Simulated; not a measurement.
# ZnIn2Cl4: further runs on a relaxed guess, part 3 of 3

Aim: for this structure of ZnIn2Cl4, compute bands, density of states and charges, tighten the relaxation, test it by its phonons and get the carriers' masses.

DFT PBE, scalar-relativistic, plane waves, PAW. The steps go on from the part before.

### Step 5. Linear response at Γ

Input file input.yaml:

```yaml
crystal:
  lattice:
    - [-3.7235788758, 3.7235788758, 4.0973257923]
    - [3.7235788758, -3.7235788758, 4.0973257923]
    - [3.7235788758, 3.7235788758, -4.0973257923]
  atoms:
    - { symbol: Zn, position: [0.0, 0.0, 0.0] }
    - { symbol: In, position: [0.75, 0.25, 0.5] }
    - { symbol: In, position: [0.25, 0.75, 0.5] }
    - { symbol: Cl, position: [0.2239733948, 0.2239733948, 0.4479467895] }
    - { symbol: Cl, position: [0.2239733948, 0.7760266052, 0.0] }
    - { symbol: Cl, position: [0.7760266052, 0.7760266052, 0.5520532105] }
    - { symbol: Cl, position: [0.7760266052, 0.2239733948, 0.0] }
basis:
  ecutwfc: 420
kpoints:
  mp_grid: { grid: [6, 6, 6] }
hamiltonian:
  xc: pbe
scf:
  occupations: { method: fixed }
output:
  eigenvalues: true
phonons:
  method: dfpt
  dielectric: true
  rigid_motions: translations
  eigenvectors: true
```

Started as:

```bash
$ dft run input.yaml --threads 4 --pin off --max-ram 8192MiB --backend cpu --events-out ev --progress --plain --runs-dir out
```

Log:

```text
Warning: RAYON_NUM_THREADS=4 ignored (pool sized by the plan → 4); use --threads N
Engine: dft, aarch64-unknown-linux-gnu
Pseudopotentials: kind: paw
Pseudopotential: Zn, paw, valence charge 12, recommended cutoff 420 eV (normal), Zn.paw
Pseudopotential: In, paw, valence charge 13, recommended cutoff 420 eV (normal), In.paw
Pseudopotential: Cl, paw, valence charge 7, recommended cutoff 420 eV (normal), Cl.paw
Functional definition: PBE
  parameter kappa = 0.804
  parameter beta = 0.06672455060314922
  exchange = pbe_x(kappa = kappa, mu = beta*pi^2/3)
  correlation = pbe_c(beta = beta)
Crystal: 7 atoms, lattice volume = 227.238 Å³
Basis set: ecut = 420 eV, 4453 PW (Γ), exchange–correlation on 90×90×90 points (8 copies of the dense FFT grid, shifted against one another)
Bands: 40, of which v1, the nominal top of the filled ones, is band 33 counted from 1 (32 counted from 0)
Symmetry: 16 space group operations
k-points: 112 of 216 (irreducible under 1 space group operation, time reversal used)
Non-local potential: Zn, projectors of the file, l = 0: 2, l = 1: 2, l = 2: 3, l = 3: 1
Non-local potential: In, projectors of the file, l = 0: 2, l = 1: 2, l = 2: 2, l = 3: 2
Non-local potential: Cl, projectors of the file, l = 0: 2, l = 1: 2, l = 2: 2
PAW form: soft (Blöchl's): semilocal exchange-correlation on the pseudo side does not see the compensation charge
PAW one-centre angular grid: Zn, 590 points (default); XC on 64 Gauss nodes
PAW one-centre angular grid: In, 590 points (default); XC on 64 Gauss nodes
PAW one-centre angular grid: Cl, 110 points (default); XC on 64 Gauss nodes
Initial density: superposition of atomic densities (neutral atoms: chi_scale 0, normalization atom), corrected by the library's trained network
Initial wavefunctions: pseudopotential atomic-orbital guess
Functional: x = pbe(κ = 0.804, μ = 0.2195149727645171), c = pbe(β = 0.06672455060314922)
SCF iter   1: F=—  HF=-18838.972365 eV  |F-HF|=—  |Δ(HF+E_count)|=         —  Δρ=1.91e-3  dr2=3.20e-2  ethr=1.77e-3  ⟨swp⟩=5.0  Hψ=17110  notcnv=0  defer=487
preconditioner: auto → Resta (q_TF=auto, 2.220 Å⁻¹)  ε∞=3.9  [insulator: Δε(μ)=2.225 eV  Ē_g=11.825 eV  n_scr=42 (ndim 8)  ℏωp=20.0 eV  f_vac=0.159  ε∞_Penn≈3.9]
SCF iter   2: F=—  HF=-18838.964156 eV  |F-HF|=—  |Δ(HF+E_count)|=   8.21e-3  Δρ=9.84e-4  dr2=6.86e-3  ethr=4.85e-5  ⟨swp⟩=2.1  Hψ=8595  notcnv=0  defer=559
SCF iter   3: F=—  HF=-18838.963812 eV  |F-HF|=—  |Δ(HF+E_count)|=   3.45e-4  Δρ=7.48e-4  dr2=2.24e-3  ethr=1.04e-5  ⟨swp⟩=2.2  Hψ=6679  notcnv=0  defer=559
SCF iter   4: F=—  HF=-18838.963588 eV  |F-HF|=—  |Δ(HF+E_count)|=   2.24e-4  Δρ=2.39e-4  dr2=3.77e-4  ethr=3.39e-6  ⟨swp⟩=2.2  Hψ=6672  notcnv=0  defer=559
SCF iter   5: F=—  HF=-18838.963764 eV  |F-HF|=—  |Δ(HF+E_count)|=   1.76e-4  Δρ=7.29e-5  dr2=3.86e-5  ethr=5.71e-7  ⟨swp⟩=2.0  Hψ=6641  notcnv=0  defer=553
SCF iter   6: F=—  HF=-18838.963791 eV  |F-HF|=—  |Δ(HF+E_count)|=   2.67e-5  Δρ=1.84e-5  dr2=1.49e-6  ethr=5.85e-8  ⟨swp⟩=2.0  Hψ=6037  notcnv=0  defer=303
SCF iter   7: F=—  HF=-18838.963753 eV  |F-HF|=—  |Δ(HF+E_count)|=   3.79e-5  Δρ=9.24e-6  dr2=2.20e-7  ethr=2.25e-9  ⟨swp⟩=2.0  Hψ=6545  notcnv=0  defer=184
SCF iter   8: F=—  HF=-18838.963753 eV  |F-HF|=—  |Δ(HF+E_count)|=   1.39e-8  Δρ=1.81e-6  dr2=9.44e-9  ethr=3.33e-10  ⟨swp⟩=2.0  Hψ=6268  notcnv=0  defer=184
SCF iter   9: F=—  HF=-18838.963753 eV  |F-HF|=—  |Δ(HF+E_count)|=   6.59e-9  Δρ=7.39e-7  dr2=1.61e-9  ethr=1.43e-11  ⟨swp⟩=2.0  Hψ=6424  notcnv=0  defer=184
SCF iter  10: F=-18838.963753 eV  HF=-18838.963753 eV  |F-HF|=7.28e-11  |Δ(HF+E_count)|=   1.52e-9  Δρ=1.53e-7  dr2=6.27e-11  ethr=1.00e-12  ⟨swp⟩=11.9  Hψ=31507  notcnv=0
SCF 1 converged in 10 iterations: F = -18838.963753 eV  dr2 = 6.27e-11
NSCF: frozen V_eff on 4 k-points
DFPT response loops at Γ: preconditioner auto → none (the input reference at scf.mixing.eps_inf says where Resta's filter doesn't serve); β = 0.50; Broyden in place of MSR1
── the response to a field inside a basis, on 6×6×6 k-points: an SCF that follows is theirs, and a resumed run solves both again ──
Bands: 34, of which v1, the nominal top of the filled ones, is band 33 counted from 1 (32 counted from 0)
k-points: 28 of 216
Initial density: handed on by an earlier stage of this run
Initial wavefunctions: pseudopotential atomic-orbital guess (no wavefunctions were taken with the density)
Eigensolver: Dense (28 Hₖ)
SCF iter   1: F=—  HF=-18838.855279 eV  |F-HF|=—  |Δ(HF+E_count)|=         —  Δρ=2.30e-4  dr2=3.50e-5  ethr=1.00e-1
preconditioner: auto → Resta (q_TF=auto, 2.220 Å⁻¹)  ε∞=4.4  [insulator: Δε(μ)=2.523 eV  Ē_g=10.847 eV  n_scr=42 (ndim 8)  ℏωp=20.0 eV  f_vac=0.160  ε∞_Penn≈4.4]
SCF iter   2: F=—  HF=-18838.855315 eV  |F-HF|=—  |Δ(HF+E_count)|=   3.58e-5  Δρ=1.22e-4  dr2=1.12e-5  ethr=5.30e-8
SCF iter   3: F=—  HF=-18838.855332 eV  |F-HF|=—  |Δ(HF+E_count)|=   1.67e-5  Δρ=4.94e-5  dr2=2.90e-6  ethr=1.69e-8
SCF iter   4: F=—  HF=-18838.855332 eV  |F-HF|=—  |Δ(HF+E_count)|=   2.88e-8  Δρ=6.97e-6  dr2=1.14e-7  ethr=4.39e-9
SCF iter   5: F=-18838.855332 eV  HF=-18838.855332 eV  |F-HF|=1.53e-8  |Δ(HF+E_count)|=   9.36e-8  Δρ=2.30e-6  dr2=1.79e-8  ethr=1.72e-10
SCF 1 converged in 5 iterations: F = -18838.855332 eV  dr2 = 1.79e-8
DFPT response loops at Γ: mixed as the last ones told, above
SCF converged after 10 iterations
Free energy (F): -18838.963753 eV
Harris-Foulkes:  -18838.963753 eV  (|F-HF|=7.28e-11)
Internal energy: -18838.963753 eV  (E = F + TS)
E sigma→0 (E₀):  -18838.963753 eV
Fermi energy:    2.496431 eV
--- Per-component energies (eV) ---
  E_band       = -344.188106
  E_kinetic    = 1247.755427
  E_local      = -6513.076391  (includes V_loc(G=0)·N_el)
  E_nonlocal   = 1463.487005
  E_hartree    = 2584.502335
  E_xc         = -995.335180
  E_vxc        = -735.631711  (∫ρ·V_xc dr)
  E_paw        = -12765.087437  (= ΣΔE_a)
  E_vpaw       = -975.727536  (= ΣTr[D̂ρ^β])
  E_aug_tail   = 0.000060  (compensation charges beyond the density's cutoff)
  E_ewald      = -3861.209571
  E_smearing   = -0.000000  (= −TS)
  E_closure    = 0.000000  (closes the sum)
  Σ components = -18838.963753   (vs F -18838.963753, Δ=0.00e0)
--- Band table (eV; the first three rows and the last of 112) ---
  k-point 0: bands = ["-12.0993", "-11.6806", "-11.6806", "-11.5209", "-10.6772", "-10.6543", "-10.6543", "-10.6448", "-10.6381", "-10.6381", "-10.6276", "-10.5881", "-10.5862", "-10.5862", "-3.9169", "-3.8373", "-3.7487", "-3.7487", "-3.6890", "-2.1046", "-1.0839", "-1.0839", "-0.9610", "-0.2933", "-0.2933", "-0.2432", "0.0527", "0.2539", "0.5443", "0.5443", "0.8559", "1.1982", "1.4421", "5.2784", "6.2934", "6.9854", "7.6649", "7.6649", "7.7876", "7.7876"]
  k-point 1: bands = ["-12.0790", "-11.6912", "-11.6704", "-11.5225", "-10.6771", "-10.6546", "-10.6540", "-10.6458", "-10.6388", "-10.6381", "-10.6279", "-10.6035", "-10.5974", "-10.5875", "-3.9065", "-3.8462", "-3.7501", "-3.7458", "-3.6851", "-2.0762", "-1.1410", "-1.0200", "-0.8497", "-0.6434", "-0.5191", "-0.3963", "0.1817", "0.4468", "0.7605", "0.8331", "1.0174", "1.0955", "1.3453", "5.4545", "6.3956", "6.7499", "7.1548", "7.4595", "7.6944", "7.8553"]
  k-point 2: bands = ["-12.0336", "-11.7165", "-11.6490", "-11.5262", "-10.6771", "-10.6556", "-10.6536", "-10.6481", "-10.6401", "-10.6385", "-10.6381", "-10.6283", "-10.6160", "-10.5901", "-3.8862", "-3.8633", "-3.7531", "-3.7401", "-3.6777", "-2.0032", "-1.3781", "-0.9721", "-0.8651", "-0.6167", "-0.5637", "-0.5294", "0.2111", "0.4009", "0.7540", "0.8404", "1.0633", "1.4540", "1.7652", "5.6762", "6.3532", "6.4961", "6.5848", "6.7730", "7.7504", "8.1025"]
  k-point 111: bands = ["-12.0124", "-11.6960", "-11.6960", "-11.4116", "-10.6767", "-10.6579", "-10.6579", "-10.6535", "-10.6531", "-10.6524", "-10.6484", "-10.6406", "-10.6406", "-10.6299", "-3.8950", "-3.8361", "-3.7443", "-3.7370", "-3.7370", "-2.2140", "-2.2056", "-1.8248", "-0.8507", "-0.8507", "0.2346", "0.6799", "0.6799", "0.7335", "0.7335", "1.1527", "1.4002", "2.3454", "2.4964", "4.7417", "5.6143", "5.6143", "5.9916", "6.1830", "6.1830", "7.5776"]
--- Phonons (Γ-DFPT): 6 representative perturbations + reference, on 112 of 216 k-points (Σ response iterations 22) ---
  k mesh reduced under 1 symmetry operation, with k and −k counted as one. Each operation leaves every solved perturbation unchanged. A smaller set is not considered because the run solves the response to a homogeneous field
  ASR residual: 1.604e-4 → 0.000e0 eV/Å²; symmetrization residual: 8.595e-5 eV/Å²
  ASR residual per site (eV/Å²): 1.60e-4 3.47e-5 3.47e-5 1.13e-5 1.13e-5 1.13e-5 1.13e-5
  Γ frequencies (cm⁻¹): -44.03 -18.01 0.00 0.00 0.00 25.11 25.11 46.30 47.15 47.15 51.91 51.91 67.62 102.07 122.33 135.76 135.76 153.02 246.74 246.74 247.32
  ε∞ (high-frequency dielectric tensor):
        3.824896     0.000000     0.000000
        0.000000     3.824896     0.000000
        0.000000     0.000000     3.710631
  softest optical mode at Γ: -44.03 cm⁻¹; the repairs (sum rule, projections) moved no ω² at Γ by more than (3.81 cm⁻¹)²
  Born effective charges Z* (e; rows j = field, columns β = displacement):
    site 0:
         2.42026    0.00000   -0.00000
         0.00000    2.42026   -0.00000
        -0.00000   -0.00000    0.47167
    site 1:
         1.87144   -0.00000   -0.00000
         0.00000    1.87144    0.00000
         0.00000    0.00000    2.24351
    site 2:
         1.87144    0.00000    0.00000
         0.00000    1.87144   -0.00000
        -0.00000    0.00000    2.24351
    site 3:
        -1.54078    0.32211    0.00000
         0.32211   -1.54078   -0.00000
        -0.00000   -0.00000   -1.23967
    site 4:
        -1.54078   -0.32211    0.00000
        -0.32211   -1.54078   -0.00000
        -0.00000    0.00000   -1.23967
    site 5:
        -1.54078    0.32211    0.00000
         0.32211   -1.54078    0.00000
         0.00000   -0.00000   -1.23967
    site 6:
        -1.54078   -0.32211   -0.00000
        -0.32211   -1.54078    0.00000
        -0.00000   -0.00000   -1.23967
  Z* charge neutrality: 3.039e-2 e pre-enforcement
  solved inside a basis spanned on kpoints, on 6×6×6 k-points, its susceptibility summed on 10×10×10: ε∞ is read to err by 1.9e-2, Z* by 2.8e-2 e (field_mesh: kpoints solves on kpoints); Z* is corrected for what the basis lacks
  optical modes at Γ without the LO–TO term, one row a degenerate level:
      ω (cm⁻¹)  modes    IR ((D/Å)²/amu)
        -44.03      1             0.0000
        -18.01      1             4.4103
         25.11      2             0.0000
         46.30      1             0.0000
         47.15      2             6.1304
         51.91      2             0.0000
         67.62      1             0.0000
        102.07      1             0.0000
        122.33      1             1.6914
        135.76      2             8.8200
        153.02      1             0.0000
        246.74      2             4.8987
        247.32      1             0.0000
  optical modes at Γ + LO–TO along q̂ = [1.0000, 0.0000, 0.0000]:
      ω (cm⁻¹)  modes    IR ((D/Å)²/amu)
        -44.03      1             0.0000
        -18.01      1             4.4103
         25.11      2             0.0000
         46.30      1             0.0000
         47.15      1             3.0652
         51.91      2             0.0000
         67.62      1             0.0000
         77.58      1             0.6859
        102.07      1             0.0000
        122.33      1             1.6914
        135.76      1             4.4100
        153.02      1             0.0000
        173.55      1             4.2797
        246.74      1             2.4494
        247.32      1             0.0000
        264.10      1             4.9590
  optical modes at Γ + LO–TO along q̂ = [0.0000, 1.0000, 0.0000]:
      ω (cm⁻¹)  modes    IR ((D/Å)²/amu)
        -44.03      1             0.0000
        -18.01      1             4.4103
         25.11      2             0.0000
         46.30      1             0.0000
         47.15      1             3.0652
         51.91      2             0.0000
         67.62      1             0.0000
         77.58      1             0.6859
        102.07      1             0.0000
        122.33      1             1.6914
        135.76      1             4.4100
        153.02      1             0.0000
        173.55      1             4.2797
        246.74      1             2.4494
        247.32      1             0.0000
        264.10      1             4.9590
  optical modes at Γ + LO–TO along q̂ = [0.0000, 0.0000, 1.0000]:
      ω (cm⁻¹)  modes    IR ((D/Å)²/amu)
        -44.03      1             0.0000
         25.11      2             0.0000
         46.30      1             0.0000
         47.15      2             6.1304
         51.91      2             0.0000
         67.62      1             0.0000
         83.36      1             1.4249
        102.07      1             0.0000
        135.76      2             8.8200
        152.07      1             4.6769
        153.02      1             0.0000
        246.74      2             4.8987
        247.32      1             0.0000
```

Run time: 4.6 min. Hardware: 4 threads of Arm Neoverse V2, shared host; peak memory 4.3 GiB.

Optical levels at the zone centre, without the three acoustic modes and without the macroscopic field of LO modes (i: imaginary):

```tsv
cm⁻¹	THz	modes	IR intensity ((D/Å)²/amu)
44i	1.32i	1	0.00
18i	0.54i	1	4.41
25	0.75	2	0.00
46	1.39	1	0.00
47	1.41	2	6.13
52	1.56	2	0.00
68	2.03	1	0.00
102	3.06	1	0.00
122	3.67	1	1.69
136	4.07	2	8.82
153	4.59	1	0.00
247	7.40	2	4.90
247	7.41	1	0.00
```

Displacements in the most unstable mode (44i cm⁻¹), eigenvector over the root of the mass, scaled so that the longest move is 1.

```tsv
atom	x	y	z
Zn1	0.00	0.00	0.00
In2	0.00	0.00	0.00
In3	0.00	0.00	0.00
Cl4	0.00	0.00	-1.00
Cl5	0.00	0.00	1.00
Cl6	0.00	0.00	-1.00
Cl7	0.00	0.00	1.00
```

Displacements in the highest mode (247 cm⁻¹), eigenvector over the root of the mass, scaled so that the longest move is 1.

```tsv
atom	x	y	z
Zn1	0.00	0.00	0.00
In2	0.00	0.00	0.00
In3	0.00	0.00	0.00
Cl4	-0.71	-0.71	0.00
Cl5	0.71	-0.71	0.00
Cl6	0.71	0.71	0.00
Cl7	-0.71	0.71	0.00
```

Born effective charges (e), diagonal parts, one row a distinct site:

```tsv
atom	Z*xx	Z*yy	Z*zz	mean
Zn1	2.42	2.42	0.47	1.77
In2	1.87	1.87	2.24	2.00
Cl4	-1.54	-1.54	-1.24	-1.44
```

### Step 6. Seeking the band edges over the whole zone

Input file input.yaml:

```yaml
crystal:
  lattice:
    - [-3.7232842, 3.7232842, 4.0981992]
    - [3.7232842, -3.7232842, 4.0981992]
    - [3.7232842, 3.7232842, -4.0981992]
  atoms:
    - { symbol: Zn, position: [0.0, 0.0, 0.0] }
    - { symbol: In, position: [0.75, 0.25, 0.5] }
    - { symbol: In, position: [0.25, 0.75, 0.5] }
    - { symbol: Cl, position: [0.2240225, 0.2240225, 0.448045] }
    - { symbol: Cl, position: [0.2240225, 0.7759775, 0.0] }
    - { symbol: Cl, position: [0.7759775, 0.7759775, 0.551955] }
    - { symbol: Cl, position: [0.7759775, 0.2240225, 0.0] }
basis:
  ecutwfc: 420
kpoints:
  mp_grid: { grid: [6, 6, 6] }
  band_path: { path: [VBM, CBM], npoints: 2 }
hamiltonian:
  xc: pbe
scf:
  occupations: { method: gaussian, width: 0.02 }
output:
  forces: false
  stress: false
  eigenvalues: true
checkpoint:
  read: start.run
  write: ck
  compress: false
  write_wavefunctions: false
  write_every: 100000
```

Started as:

```bash
$ dft run input.yaml --threads 4 --pin off --max-ram 8192MiB --backend cpu --events-out ev --progress --plain --runs-dir out
```

Log, shortened:

```text
Warning: checkpoint.read: basis.xc_grid differs: saved 2, current 1 (points along each axis for each point of the dense box; where the key is left out runs that use forces, runs that use the stress, dielectric runs by a finite field, finite-displacement phonons, runs of [...]
Warning: RAYON_NUM_THREADS=4 ignored (pool sized by the plan → 4); use --threads N
[...]
[... 3 set-up lines as earlier in the session ...]
[...]
SCF iter   3: F=-18838.963814 eV  HF=-18838.963814 eV  |F-HF|=1.16e-10  |Δ(HF+E_count)|=   1.18e-9  Δρ=2.79e-7  dr2=3.15e-10  ethr=3.02e-12  ⟨swp⟩=1.0  Hψ=3046  notcnv=0
[...]
NSCF: frozen V_eff on 30 k-points
NSCF: frozen V_eff on 30 k-points
NSCF: frozen V_eff on 22 k-points
NSCF: frozen V_eff on 5 k-points
NSCF: frozen V_eff on 3 k-points
NSCF: frozen V_eff on 3 k-points
NSCF: frozen V_eff on 3 k-points
NSCF: frozen V_eff on 3 k-points
NSCF: frozen V_eff on 3 k-points
SCF converged after 3 iterations
Free energy (F): -18838.963814 eV
[...]
E sigma→0 (E₀):  -18838.963814 eV
Fermi energy:    3.619378 eV
[...]
--- Band table (eV; the first three rows and the last of 30) ---
[...]
```

It took 6 s on 4 threads of Arm Neoverse V2, shared host; peak memory 0.67 GiB.

start.run is the saved state of the run that this one goes on from.

### Step 7. Eigenvalues a small step from each edge

input.yaml, as its differences from that of step 6:

```diff
@@ -17,3 +17,2 @@
   mp_grid: { grid: [6, 6, 6] }
-  band_path: { path: [VBM, CBM], npoints: 2 }
 hamiltonian:
@@ -26,2 +25,35 @@
   eigenvalues: true
+  eigenstates:
+    kpoints:
+      - [0.5, 0.5, 0.5]
+      - [0.488148418, 0.511851582, 0.511851582]
+      - [0.511851582, 0.488148418, 0.488148418]
+      - [0.511851582, 0.488148418, 0.511851582]
+      - [0.488148418, 0.511851582, 0.488148418]
+      - [0.513044973, 0.513044973, 0.486955027]
+      - [0.486955027, 0.486955027, 0.513044973]
+      - [0.5, 0.5, 0.516760668]
+      - [0.5, 0.5, 0.483239332]
+      - [0.500843855, 0.517604523, 0.499156145]
+      - [0.499156145, 0.482395477, 0.500843855]
+      - [0.517604523, 0.500843855, 0.499156145]
+      - [0.482395477, 0.499156145, 0.500843855]
+      - [0.507531519, 0.507531519, 0.506153509]
+      - [0.492468481, 0.492468481, 0.493846491]
+      - [0.5, 0.5, 0.5]
+      - [0.488148418, 0.511851582, 0.511851582]
+      - [0.511851582, 0.488148418, 0.488148418]
+      - [0.511851582, 0.488148418, 0.511851582]
+      - [0.488148418, 0.511851582, 0.488148418]
+      - [0.513044973, 0.513044973, 0.486955027]
+      - [0.486955027, 0.486955027, 0.513044973]
+      - [0.5, 0.5, 0.516760668]
+      - [0.5, 0.5, 0.483239332]
+      - [0.500843855, 0.517604523, 0.499156145]
+      - [0.499156145, 0.482395477, 0.500843855]
+      - [0.517604523, 0.500843855, 0.499156145]
+      - [0.482395477, 0.499156145, 0.500843855]
+      - [0.507531519, 0.507531519, 0.506153509]
+      - [0.492468481, 0.492468481, 0.493846491]
+    e_range: [-3.74626, 3.74626]
 checkpoint:
```

Started as:

```bash
$ dft run input.yaml --threads 4 --pin off --max-ram 8192MiB --backend cpu --events-out ev --progress --plain --runs-dir out
```

Log, shortened:

```text
[...]
NSCF: frozen V_eff on 30 k-points
SCF converged after 3 iterations
Free energy (F): -18838.963814 eV
[...]
E sigma→0 (E₀):  -18838.963814 eV
Fermi energy:    3.619378 eV
[...]
--- Band table (eV; the first three rows and the last of 30) ---
[...]
```

Wall time 4.4 s (4 threads of Arm Neoverse V2, shared host); peak memory 0.67 GiB.

The search puts the valence top at k = (0.500, 0.500, 0.500) and the conduction bottom at (0.500, 0.500, 0.500), 2.25 eV apart.

Curvature masses (electron masses; step 0.02 1/Å; n/a where the band is flat or the point is no extremum):

```tsv
carrier	band	x	y	z	[110]	[101]	[011]	[111]
hole	33	0.69	0.69	0.52	0.69	0.59	0.59	0.62
electron	34	0.42	0.42	0.21	0.42	0.28	0.28	0.32
```

Spin-orbit coupling is left out. 

### Step 8. Outcome

What follows sums up all 3 parts.

| quantity | value |
| --- | --- |
| gap | 2.25 eV, direct on the path |
| Bader charges | Zn +1.10, In +0.79, Cl -0.67 e |
| optical modes at Γ (without the LO field) | 44i to 247 cm⁻¹ |
| ε∞, principal values | 3.71, 3.82, 3.82 |
| mean Born charges | Zn +1.77, In +2.00, Cl -1.44 e |
| gap over the zone | 2.25 eV, direct |
| valence top, conduction bottom (fractional k) | (0.500, 0.500, 0.500), (0.500, 0.500, 0.500) |
| hole masses | 0.52 to 0.69 m0 along the directions sampled |
| electron masses | 0.21 to 0.42 m0 along the directions sampled |

It has a gap of 2.25 eV, with the valence top at M and the conduction bottom at M on the path. Of the projected weight, the top eV of the valence band is Cl 3p (50 %) and In 5s (47 %), and the lowest eV of the conduction band In 5p (48 %) and Zn 4s (26 %). Bader charges of up to 1.1 e point to polar bonding. The structure is unstable at the zone centre: 2 of 18 optical modes are imaginary (lowest 44i cm⁻¹). ε∞ is 3.71, 3.82, 3.82; with unstable modes no static constant is defined. The curvatures give 0.21 to 0.42 m0 for electrons and 0.52 to 0.69 m0 for holes. These cover the sampled directions only.
